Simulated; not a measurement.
# NaNb2O4: what a guessed cell relaxes into, part 3 of 3

Where does this trial cell of NaNb2O4 go when cell and atoms are let free?

DFT PBE, scalar-relativistic, plane waves, PAW.

**4. Relaxation on the finer mesh**

The end of the coarse run is made exact in the group found at a tolerance of 0.06 Å and reduced to its primitive cell.

input.yaml reads:

```yaml
crystal:
  lattice:
    - [5.3489732759, 0.0, 0.0]
    - [0.0, 5.3489732759, 0.0]
    - [0.0, 0.0, 4.7893911913]
  atoms:
    - { symbol: Na, position: [0.0, 0.0, 0.0] }
    - { symbol: Nb, position: [0.5, 0.5, 0.7194611409] }
    - { symbol: Nb, position: [0.5, 0.5, 0.2805388591] }
    - { symbol: O, position: [0.373512253, 0.0, 0.0] }
    - { symbol: O, position: [0.626487747, 0.0, 0.0] }
    - { symbol: O, position: [0.0, 0.626487747, 0.0] }
    - { symbol: O, position: [0.0, 0.373512253, 0.0] }
basis:
  ecutwfc: 420
kpoints:
  mp_grid: { grid: [8, 8, 8] }
hamiltonian:
  xc: pbe
scf:
  occupations: { method: gaussian, width: 0.1 }
output:
  forces: true
  stress: true
  eigenvalues: true
  write_density: true
  write_potential: true
  elf: true
  volumetric_format: npy
relax:
  adjacent_minimum: "off"
  f_tol: 0.01
  max_steps: 80
  cell: { stress_tol: 0.05 }
```

The run is started by

```
dft run input.yaml --threads 1 --pin off --max-ram 2560MiB --backend cpu --events-out ev --progress --plain --runs-dir out
```

What it wrote:

```text
Warning: RAYON_NUM_THREADS=1 ignored (pool sized by the plan → 1); use --threads N
Engine: dft, x86_64-unknown-linux-gnu
Pseudopotentials: kind: paw
Pseudopotential: Na, paw, valence charge 9, recommended cutoff 420 eV (normal), Na.paw
Pseudopotential: Nb, paw, valence charge 13, recommended cutoff 420 eV (normal), Nb.paw
Pseudopotential: O, paw, valence charge 6, recommended cutoff 420 eV (normal), O.paw
Functional definition: PBE
  parameter kappa = 0.804
  parameter beta = 0.06672455060314922
  exchange = pbe_x(kappa = kappa, mu = beta*pi^2/3)
  correlation = pbe_c(beta = beta)
Crystal: 7 atoms, lattice volume = 137.032 Å³
Basis set: ecut = 420 eV, 2649 PW (Γ), exchange–correlation on 72×72×72 points (8 copies of the dense FFT grid, shifted against one another)
Bands: 37, of which v1, the nominal top of the filled ones, is band 30 counted from 1 (29 counted from 0)
Symmetry: 16 space group operations
Space group: P4/mmm (ITA 123), of the structure as read, at distance tolerance 5.2e-5 Å
k-points: 75 of 512
Non-local potential: Na, projectors of the file, l = 0: 3, l = 1: 2, l = 2: 1
Non-local potential: Nb, projectors of the file, l = 0: 3, l = 1: 2, l = 2: 2, l = 3: 1
Non-local potential: O, projectors of the file, l = 0: 2, l = 1: 2, l = 2: 1
PAW form: soft (Blöchl's): semilocal exchange-correlation on the pseudo side does not see the compensation charge
PAW one-centre angular grid: Na, 110 points (default); XC on 64 Gauss nodes
PAW one-centre angular grid: Nb, 590 points (default); XC on 64 Gauss nodes
PAW one-centre angular grid: O, 110 points (default); XC on 64 Gauss nodes
Initial density: superposition of atomic densities (neutral atoms: chi_scale 0, normalization atom), corrected by the library's trained network
Initial wavefunctions: pseudopotential atomic-orbital guess
Functional: x = pbe(κ = 0.804, μ = 0.2195149727645171), c = pbe(β = 0.06672455060314922)
SCF iter   1: F=—  HF=-12846.436290 eV  |F-HF|=—  |Δ(HF+E_count)|=         —  Δρ=1.36e-2  dr2=3.79e-1  ethr=1.77e-3  ⟨swp⟩=5.6  Hψ=10222  notcnv=0
preconditioner: auto → LDOS  [metal: Δε(μ)=0.007 eV  Ē_g=6.668 eV  σ=0.100 eV  W_gap=0.04  n_scr=30 (ndim 8)  ℏωp=17.7 eV  f_vac=0.187  D(μ)=5.99/eV (n_scr^D=48)  β→1.0]
SCF iter   2: F=—  HF=-12846.391975 eV  |F-HF|=—  |Δ(HF+E_count)|=   4.43e-2  Δρ=1.37e-2  dr2=3.84e-1  ethr=6.42e-4  ⟨swp⟩=3.0  Hψ=5954  notcnv=0  defer=96
SCF iter   3: F=—  HF=-12846.343388 eV  |F-HF|=—  |Δ(HF+E_count)|=   4.86e-2  Δρ=1.82e-3  dr2=4.79e-3  ethr=6.42e-4  ⟨swp⟩=2.1  Hψ=4916  notcnv=0  defer=96
SCF iter   4: F=—  HF=-12846.344647 eV  |F-HF|=—  |Δ(HF+E_count)|=   1.26e-3  Δρ=5.71e-4  dr2=4.00e-4  ethr=8.13e-6  ⟨swp⟩=2.0  Hψ=4775  notcnv=0  defer=95
SCF iter   5: F=—  HF=-12846.344830 eV  |F-HF|=—  |Δ(HF+E_count)|=   1.83e-4  Δρ=1.76e-4  dr2=2.12e-5  ethr=6.77e-7  ⟨swp⟩=2.0  Hψ=4001  notcnv=0  defer=95
SCF iter   6: F=—  HF=-12846.345303 eV  |F-HF|=—  |Δ(HF+E_count)|=   4.73e-4  Δρ=5.18e-5  dr2=2.57e-6  ethr=3.59e-8  ⟨swp⟩=2.0  Hψ=4806  notcnv=0  defer=92
SCF iter   7: F=—  HF=-12846.345306 eV  |F-HF|=—  |Δ(HF+E_count)|=   2.87e-6  Δρ=2.09e-5  dr2=4.03e-7  ethr=4.36e-9  ⟨swp⟩=2.0  Hψ=4541  notcnv=0  defer=92
SCF iter   8: F=-12846.345306 eV  HF=-12846.345306 eV  |F-HF|=2.22e-8  |Δ(HF+E_count)|=   3.49e-7  Δρ=6.20e-6  dr2=4.16e-8  ethr=1.69e-10  ⟨swp⟩=13.3  Hψ=19180  notcnv=0
SCF 1 converged in 8 iterations: F = -12846.345306 eV  dr2 = 4.16e-8
relax step   1: F+E_penalty+E_count = -12846.34530613 eV  Δ(F+E_penalty+E_count) = +0.000e0 eV  max|allowed force component| = 5.081e-2 eV/Å  Δτ_max = 0.0000 Å  P = -0.009 GPa  Ω = 137.032 Å³  (8 SCF iters, dr2 threshold 1.00e-7 eV, accepted)
Crystal: 7 atoms, lattice volume = 137.082 Å³
Initial density: handed on by an earlier stage of this run
Initial wavefunctions: those handed on with the density
iter 1 solved again at ethr=8.88e-8 eV; its pass at ethr=3.10e-3 eV (dr2=5.24e-5 eV) is discarded
SCF iter   1: F=—  HF=-12846.344849 eV  |F-HF|=—  |Δ(HF+E_count)|=         —  Δρ=1.96e-4  dr2=6.63e-5  ethr=8.88e-8  ⟨swp⟩=2.0  Hψ=12516  notcnv=0
preconditioner: auto → LDOS  [metal: Δε(μ)=0.011 eV  Ē_g=6.588 eV  σ=0.100 eV  W_gap=0.06  n_scr=30 (ndim 8)  ℏωp=17.7 eV  f_vac=0.190  D(μ)=7.74/eV (n_scr^D=80)  β→1.0]
SCF iter   2: F=—  HF=-12846.345272 eV  |F-HF|=—  |Δ(HF+E_count)|=   4.23e-4  Δρ=1.16e-4  dr2=3.36e-5  ethr=8.88e-8  ⟨swp⟩=2.5  Hψ=4910  notcnv=0
SCF iter   3: F=—  HF=-12846.345265 eV  |F-HF|=—  |Δ(HF+E_count)|=   6.70e-6  Δρ=2.53e-5  dr2=9.68e-7  ethr=5.70e-8  ⟨swp⟩=2.0  Hψ=4486  notcnv=0
SCF iter   4: F=-12846.345265 eV  HF=-12846.345265 eV  |F-HF|=3.98e-8  |Δ(HF+E_count)|=   3.44e-8  Δρ=8.06e-6  dr2=5.54e-8  ethr=2.73e-10  ⟨swp⟩=9.5  Hψ=19352  notcnv=0
SCF 2 converged in 4 iterations: F = -12846.345265 eV  dr2 = 5.54e-8
relax step   2: F+E_penalty+E_count = -12846.34526512 eV  Δ(F+E_penalty+E_count) = +4.100e-5 eV  max|allowed force component| = 2.418e-2 eV/Å  Δτ_max = 0.0011 Å  P = -0.030 GPa  Ω = 137.082 Å³  energy of the carried Pulay correction = -1.183e-4 eV  (4 SCF iters, dr2 threshold 1.61e-7 eV, accepted)
Crystal: 7 atoms, lattice volume = 136.975 Å³
iter 1 solved again at ethr=7.46e-8 eV; its pass at ethr=3.10e-3 eV (dr2=4.40e-5 eV) is discarded
SCF iter   1: F=—  HF=-12846.345136 eV  |F-HF|=—  |Δ(HF+E_count)|=         —  Δρ=1.89e-4  dr2=4.79e-5  ethr=7.46e-8  ⟨swp⟩=2.6  Hψ=12239  notcnv=0
preconditioner: auto → LDOS  [metal: Δε(μ)=0.011 eV  Ē_g=6.587 eV  σ=0.100 eV  W_gap=0.06  n_scr=30 (ndim 8)  ℏωp=17.7 eV  f_vac=0.190  D(μ)=7.76/eV (n_scr^D=80)  β→1.0]
SCF iter   2: F=—  HF=-12846.345557 eV  |F-HF|=—  |Δ(HF+E_count)|=   4.22e-4  Δρ=1.12e-4  dr2=1.94e-5  ethr=7.46e-8  ⟨swp⟩=2.0  Hψ=4820  notcnv=0
SCF iter   3: F=—  HF=-12846.345555 eV  |F-HF|=—  |Δ(HF+E_count)|=   2.18e-6  Δρ=1.51e-5  dr2=1.92e-7  ethr=3.29e-8  ⟨swp⟩=2.1  Hψ=3915  notcnv=0
SCF iter   4: F=-12846.345555 eV  HF=-12846.345555 eV  |F-HF|=5.49e-10  |Δ(HF+E_count)|=   8.81e-8  Δρ=4.43e-6  dr2=2.27e-8  ethr=6.19e-11  ⟨swp⟩=8.2  Hψ=16819  notcnv=0
SCF 3 converged in 4 iterations: F = -12846.345555 eV  dr2 = 2.27e-8
relax step   3: F+E_penalty+E_count = -12846.34555520 eV  Δ(F+E_penalty+E_count) = -2.901e-4 eV  max|allowed force component| = 9.083e-3 eV/Å  Δτ_max = 0.0003 Å  P = -0.005 GPa  Ω = 136.975 Å³  energy of the carried Pulay correction = +1.336e-4 eV  (4 SCF iters, dr2 threshold 3.65e-8 eV, accepted)
[... 12 lines left out ...]
relax step   4: F+E_penalty+E_count = -12846.34545993 eV  Δ(F+E_penalty+E_count) = +9.527e-5 eV  max|allowed force component| = 9.083e-3 eV/Å  Δτ_max = 0.0000 Å  P = -0.006 GPa  Ω = 136.975 Å³  stress off target by 8.04e-2 GPa  SCF on the basis re-selected at this cell (its energy is not comparable with the rows above)  (8 SCF iters)
[... 11 lines left out ...]
relax step   5: F+E_penalty+E_count = -12846.34559064 eV  Δ(F+E_penalty+E_count) = -1.307e-4 eV  max|allowed force component| = 8.089e-3 eV/Å  Δτ_max = 0.0003 Å  P = +0.006 GPa  Ω = 136.914 Å³  energy of the carried Pulay correction = +9.530e-5 eV  (6 SCF iters, dr2 threshold 1.62e-8 eV, accepted)
iter 1 solved again at ethr=2.17e-7 eV; its pass at ethr=3.10e-3 eV (dr2=1.28e-4 eV) is discarded
SCF iter   1: F=—  HF=-12846.345106 eV  |F-HF|=—  |Δ(HF+E_count)|=         —  Δρ=3.21e-5  dr2=8.07e-7  ethr=2.17e-7  ⟨swp⟩=3.0  Hψ=17886  notcnv=0
preconditioner: auto → LDOS  [metal: Δε(μ)=0.011 eV  Ē_g=6.588 eV  σ=0.100 eV  W_gap=0.06  n_scr=30 (ndim 8)  ℏωp=17.7 eV  f_vac=0.190  D(μ)=7.72/eV (n_scr^D=80)  β→1.0]
SCF iter   2: F=—  HF=-12846.345525 eV  |F-HF|=—  |Δ(HF+E_count)|=   4.19e-4  Δρ=4.50e-5  dr2=1.57e-6  ethr=1.37e-9  ⟨swp⟩=3.1  Hψ=5744  notcnv=0
SCF iter   3: F=—  HF=-12846.345525 eV  |F-HF|=—  |Δ(HF+E_count)|=   6.89e-7  Δρ=1.69e-5  dr2=2.22e-7  ethr=1.37e-9  ⟨swp⟩=2.0  Hψ=4583  notcnv=0
SCF iter   4: F=—  HF=-12846.345525 eV  |F-HF|=—  |Δ(HF+E_count)|=   1.98e-8  Δρ=1.14e-5  dr2=9.79e-8  ethr=3.76e-10  ⟨swp⟩=1.0  Hψ=2775  notcnv=0
SCF iter   5: F=—  HF=-12846.345525 eV  |F-HF|=—  |Δ(HF+E_count)|=   1.46e-9  Δρ=5.34e-6  dr2=2.34e-8  ethr=1.66e-10  ⟨swp⟩=2.0  Hψ=4015  notcnv=0
SCF iter   6: F=—  HF=-12846.345525 eV  |F-HF|=—  |Δ(HF+E_count)|=   1.48e-9  Δρ=1.22e-6  dr2=1.31e-9  ethr=3.97e-11  ⟨swp⟩=2.0  Hψ=4820  notcnv=0
SCF iter   7: F=—  HF=-12846.345525 eV  |F-HF|=—  |Δ(HF+E_count)|=  6.73e-11  Δρ=1.63e-6  dr2=2.12e-9  ethr=2.22e-12  ⟨swp⟩=2.0  Hψ=2958  notcnv=0
SCF iter   8: F=—  HF=-12846.345525 eV  |F-HF|=—  |Δ(HF+E_count)|=  8.37e-11  Δρ=5.16e-7  dr2=2.10e-10  ethr=2.22e-12  ⟨swp⟩=2.0  Hψ=4791  notcnv=0
SCF iter   9: F=-12846.345525 eV  HF=-12846.345525 eV  |F-HF|=1.82e-11  |Δ(HF+E_count)|=    0.00e0  Δρ=2.23e-7  dr2=3.95e-11  ethr=1.00e-12  ⟨swp⟩=6.0  Hψ=11568  notcnv=0
SCF 6 converged in 9 iterations: F = -12846.345525 eV  dr2 = 3.95e-11
relax step   6: F+E_penalty+E_count = -12846.34552455 eV  Δ(F+E_penalty+E_count) = +6.609e-5 eV  max|allowed force component| = 8.057e-3 eV/Å  Δτ_max = 0.0000 Å  P = +0.006 GPa  Ω = 136.914 Å³  stress off target by 2.46e-2 GPa  SCF on the basis re-selected at this cell (its energy is not comparable with the rows above)  (9 SCF iters)
basis re-selected at this cell: Δ(F+E_penalty+E_count) = +6.609e-5 eV, ΔP = -0.001 GPa vs the last step (what re-selecting the basis moved, of the pressure what is left beyond the Pulay correction that the steps carried, after the strain that the cell walked since its last selection, with what the two solves' SCF thresholds leave and, on support functions, any second-order correction that the steps lacked; it is no measure of the basis error at this ecutwfc). This SCF's stress stands 2.46e-2 GPa from its target on what of the cell is left free (relax.cell.stress_tol is 5.00e-2 GPa) and its largest allowed force component is 8.06e-3 eV/Å (relax.f_tol is 1.00e-2 eV/Å): within both
SCF converged after 9 iterations
Free energy (F): -12846.345525 eV
Harris-Foulkes:  -12846.345525 eV  (|F-HF|=1.82e-11)
Internal energy: -12846.306920 eV  (E = F + TS)
E sigma→0 (E₀):  -12846.326222 eV
Entropy (-TS):   -0.038605 eV (-5.515 meV/atom)
Fermi energy:    5.342660 eV
--- Per-component energies (eV) ---
  E_band       = -753.771841
  E_kinetic    = 1601.573799
  E_local      = -6171.061242  (includes V_loc(G=0)·N_el)
  E_nonlocal   = 560.033009
  E_hartree    = 2245.785467
  E_xc         = -675.296226
  E_vxc        = -839.191014  (∫ρ·V_xc dr)
  E_paw        = -7042.324260  (= ΣΔE_a)
  E_vpaw       = -396.706495  (= ΣTr[D̂ρ^β])
  E_aug_tail   = 0.009217  (compensation charges beyond the density's cutoff)
  E_ewald      = -3365.026683
  E_smearing   = -0.038605  (= −TS)
  E_closure    = -0.000000  (closes the sum)
  Σ components = -12846.345525   (vs F -12846.345525, Δ=0.00e0)
--- Forces (eV/Å), atoms counted from 1 ---
  atom   1  Na     0.00000000     0.00000000     0.00000000
  atom   2  Nb     0.00000000     0.00000000     0.00805700
  atom   3  Nb     0.00000000     0.00000000    -0.00805700
  atom   4  O     -0.00134785     0.00000000     0.00000000
  atom   5  O      0.00134785     0.00000000     0.00000000
  atom   6  O      0.00000000     0.00134785     0.00000000
  atom   7  O      0.00000000    -0.00134785     0.00000000
  max |Σ_I F_I| component: 2.08e-17 eV/Å
--- Stress (GPa, compression-positive) ---
       -0.003659       0.000000       0.000000
        0.000000      -0.003659       0.000000
        0.000000       0.000000       0.024560
  P = ⅓ Tr σ = 0.0057 GPa (0.057 kbar)
--- Band table (eV; the first three rows and the last of 75) ---
  k-point 0: bands = ["-50.2699", "-49.1887", "-44.9857", "-28.0426", "-26.2871", "-26.2871", "-25.5341", "-25.5341", "-23.2851", "-17.8791", "-17.7501", "-17.0754", "-17.0754", "-16.9269", "-8.9596", "-8.9596", "-2.0903", "-0.8680", "-0.6091", "-0.6091", "-0.1617", "0.2049", "2.2590", "3.0781", "3.0781", "3.1226", "4.3958", "4.8699", "4.9800", "4.9800", "5.6311", "5.9579", "7.1099", "7.3877", "9.3197", "10.4647", "10.4875"]
  k-point 1: bands = ["-50.2584", "-49.2032", "-44.9857", "-27.9640", "-26.2764", "-26.2764", "-25.5465", "-25.5465", "-23.4013", "-17.8784", "-17.7499", "-17.0754", "-17.0754", "-16.9271", "-8.9591", "-8.9591", "-2.0860", "-0.8677", "-0.5940", "-0.5940", "-0.2032", "0.1839", "2.5872", "3.1561", "3.1821", "3.1821", "4.5356", "4.9478", "4.9630", "4.9630", "5.6313", "5.8587", "7.1575", "7.3004", "9.0379", "9.7551", "9.7551"]
  k-point 2: bands = ["-50.2292", "-49.2394", "-44.9857", "-27.7577", "-26.2489", "-26.2489", "-25.5780", "-25.5780", "-23.6969", "-17.8767", "-17.7494", "-17.0753", "-17.0753", "-16.9274", "-8.9580", "-8.9580", "-2.0754", "-0.8664", "-0.5578", "-0.5578", "-0.2992", "0.1360", "3.2439", "3.4719", "3.4719", "3.5040", "4.9230", "4.9230", "4.9320", "5.1583", "5.6318", "5.6354", "7.0676", "7.2500", "8.4288", "8.7642", "8.7642"]
  k-point 74: bands = ["-50.1839", "-49.2946", "-44.9857", "-27.4089", "-26.2056", "-26.2056", "-25.6296", "-25.6296", "-24.1671", "-18.0571", "-18.0571", "-16.9275", "-16.7241", "-16.7241", "-9.5645", "-8.8966", "-1.2035", "-1.1584", "-1.1584", "-0.0352", "-0.0352", "0.0693", "3.8365", "3.9630", "3.9630", "4.5167", "4.5167", "4.9934", "5.3292", "5.4215", "6.0553", "6.5691", "7.0456", "7.0456", "7.1865", "7.4911", "7.7488"]
--- Relaxed structure (4 steps of the walk, 4 accepted, 2 SCFs on fresh bases) ---
  F+E_penalty+E_count = -12846.34552455 eV   max|allowed force component| = 8.057e-3 eV/Å   (the final SCF, on the basis selected at the relaxed cell)
  cell:  # Å, volume = 136.9141 Å³
    - [5.344626978514051, -2.497739858603606e-35, 0.0]
    - [-2.497739858603606e-35, 5.344626978514051, 0.0]
    - [0.0, 0.0, 4.793065541434879]
  atoms:
    - { symbol: Na, position: [4.343432374357615e-21, -3.6005600421759174e-35, 8.084849329187135e-22] }
    - { symbol: Nb, position: [0.5, 0.5, 0.7192500625026477] }
    - { symbol: Nb, position: [0.5, 0.5, 0.28074993749735216] }
    - { symbol: O, position: [0.37332462602695976, 9.001400105439793e-36, 8.084849329187135e-22] }
    - { symbol: O, position: [0.6266753739730403, -1.800280021087959e-35, 8.084849329187135e-22] }
    - { symbol: O, position: [4.343432374357636e-21, 0.6266753739730403, 8.084849329187135e-22] }
    - { symbol: O, position: [4.343432374357613e-21, 0.37332462602695976, 8.084849329187135e-22] }
```

Run time: 4.9 min. Hardware: 1 thread of Intel Xeon at 2.50GHz (Skylake/Cascade Lake), shared host; peak memory 0.6 GiB.

Relaxation path:

```csv
step,energy from step 1 (eV/cell),largest force component (eV/Å),pressure (GPa),volume (Å³)
1,0.0000,0.0508,-0.01,137.03
2,0.0000,0.0242,-0.03,137.08
3,-0.0002,0.0091,0.00,136.97
4,-0.0002,0.0091,-0.01,136.97
5,-0.0003,0.0081,0.01,136.91
6,-0.0002,0.0081,0.01,136.91
```

Step 1 is the start. Steps 4, 6 each repeat the geometry before them on a plane-wave basis chosen anew, so the energy can jump there without any move.

|  | before | after | change |
| --- | --- | --- | --- |
| a (Å) | 5.349 | 5.345 | -0.1 % |
| b (Å) | 5.349 | 5.345 | -0.1 % |
| c (Å) | 4.789 | 4.793 | +0.1 % |
| volume (Å³/atom) | 19.58 | 19.56 | -0.1 % |
| shortest distance (Å) | 1.353 | 1.354 | +0.1 % |
| space group (0.01 Å) | P4/mmm | P4/mmm | same |

The run keeps the 16 symmetry operations of the start, so it could not have lowered the symmetry.

Density in a lattice plane of the grid's cell (edges 5.34 and 5.34 Å, at 0.000 of the third edge), which holds Na and O.

Values in e/Å³, 12 rows by 12 columns:
```
 7.31  2.00  0.20  0.71  3.27  2.88  1.24  2.88  3.27  0.71  0.20  2.00
 0.35  0.20  0.09  0.19  0.47  0.43  0.27  0.43  0.47  0.19  0.09  0.20
 1.35  0.71  0.19  0.09  0.10  0.11  0.09  0.11  0.10  0.09  0.19  0.71
 6.48  3.27  0.47  0.10  0.08  0.12  0.14  0.12  0.08  0.10  0.47  3.27
 5.43  2.88  0.43  0.11  0.12  0.22  0.29  0.22  0.12  0.11  0.43  2.88
 2.66  1.24  0.27  0.09  0.14  0.29  0.39  0.29  0.14  0.09  0.27  1.24
 5.43  2.88  0.43  0.11  0.12  0.22  0.29  0.22  0.12  0.11  0.43  2.88
 6.48  3.27  0.47  0.10  0.08  0.12  0.14  0.12  0.08  0.10  0.47  3.27
 1.35  0.71  0.19  0.09  0.10  0.11  0.09  0.11  0.10  0.09  0.19  0.71
 0.35  0.20  0.09  0.19  0.47  0.43  0.27  0.43  0.47  0.19  0.09  0.20
 7.31  2.00  0.20  0.71  3.27  2.88  1.24  2.88  3.27  0.71  0.20  2.00
20.77  7.31  0.35  1.35  6.48  5.43  2.66  5.43  6.48  1.35  0.35  7.31
```
Columns run along the first of these edges and rows up along the second, over one cell in 12 and 12 even steps from the bottom left corner. Atoms in the plane (fractional): Na at (0.00, 1.00), O at (0.37, 0.00), O at (0.63, 1.00), O at (0.00, 0.63), O at (0.00, 0.37).

ELF in the same plane.

Values, 12 rows by 12 columns:
```
0.56 0.52 0.05 0.68 0.84 0.71 0.50 0.71 0.84 0.68 0.05 0.52
0.10 0.05 0.03 0.31 0.71 0.53 0.17 0.53 0.71 0.31 0.03 0.05
0.69 0.68 0.31 0.07 0.15 0.11 0.06 0.11 0.15 0.07 0.31 0.68
0.54 0.84 0.71 0.15 0.10 0.14 0.16 0.14 0.10 0.15 0.71 0.84
0.33 0.71 0.53 0.11 0.14 0.25 0.27 0.25 0.14 0.11 0.53 0.71
0.73 0.50 0.17 0.06 0.16 0.27 0.30 0.27 0.16 0.06 0.17 0.50
0.33 0.71 0.53 0.11 0.14 0.25 0.27 0.25 0.14 0.11 0.53 0.71
0.54 0.84 0.71 0.15 0.10 0.14 0.16 0.14 0.10 0.15 0.71 0.84
0.69 0.68 0.31 0.07 0.15 0.11 0.06 0.11 0.15 0.07 0.31 0.68
0.10 0.05 0.03 0.31 0.71 0.53 0.17 0.53 0.71 0.31 0.03 0.05
0.56 0.52 0.05 0.68 0.84 0.71 0.50 0.71 0.84 0.68 0.05 0.52
0.17 0.56 0.10 0.69 0.54 0.33 0.73 0.33 0.54 0.69 0.10 0.56
```
Columns run along the first of these edges and rows up along the second, over one cell in 12 and 12 even steps from the bottom left corner. Atoms in the plane (fractional): Na at (0.00, 1.00), O at (0.37, 0.00), O at (0.63, 1.00), O at (0.00, 0.63), O at (0.00, 0.37).

Both are smooth fields of the valence electrons: close to the nuclei they are not physical.

Maxima of ELF outside the ion cores: 0.90 beside O, off the lines to its neighbours, 0.6 Å from O; 0.73 on the O–O line, 0.6 Å from O; 0.52 between the atoms, 1.8 Å from Nb.

**5. What came out**

What follows sums up all 3 parts. Changes of volume or cell count from the first structure of part 1.

| quantity | value |
| --- | --- |
| symmetry at the end (tolerance 0.05 Å) | space group P4/mmm (No. 123) |
| conventional cell | a = 5.345 Å, b = 5.345 Å, c = 4.793 Å, α = 90.00°, β = 90.00°, γ = 90.00° |
| volume | 19.56 Å³/atom |
| energy over the elements (uncorrected; H, N, O, F and Cl as molecules) | +0.65 eV/atom |
| gap on the mesh | none (metal) |

**Reading.** The space group P4/mmm (No. 123) is kept, and the volume per atom grows by 54.4 % from the first guess. With a positive formation energy it can't be a ground state. No finished test with a distortion of lower symmetry is shown, so the end may be a saddle point. Some metallic runs here have no spin polarisation while others do; where cell and settings agree, the difference is what magnetism gains. Where forces pass 15 eV/Å atoms stand far too close, the PAW spheres overlap strongly and those numbers are rough. Other magnetic orders were not searched.
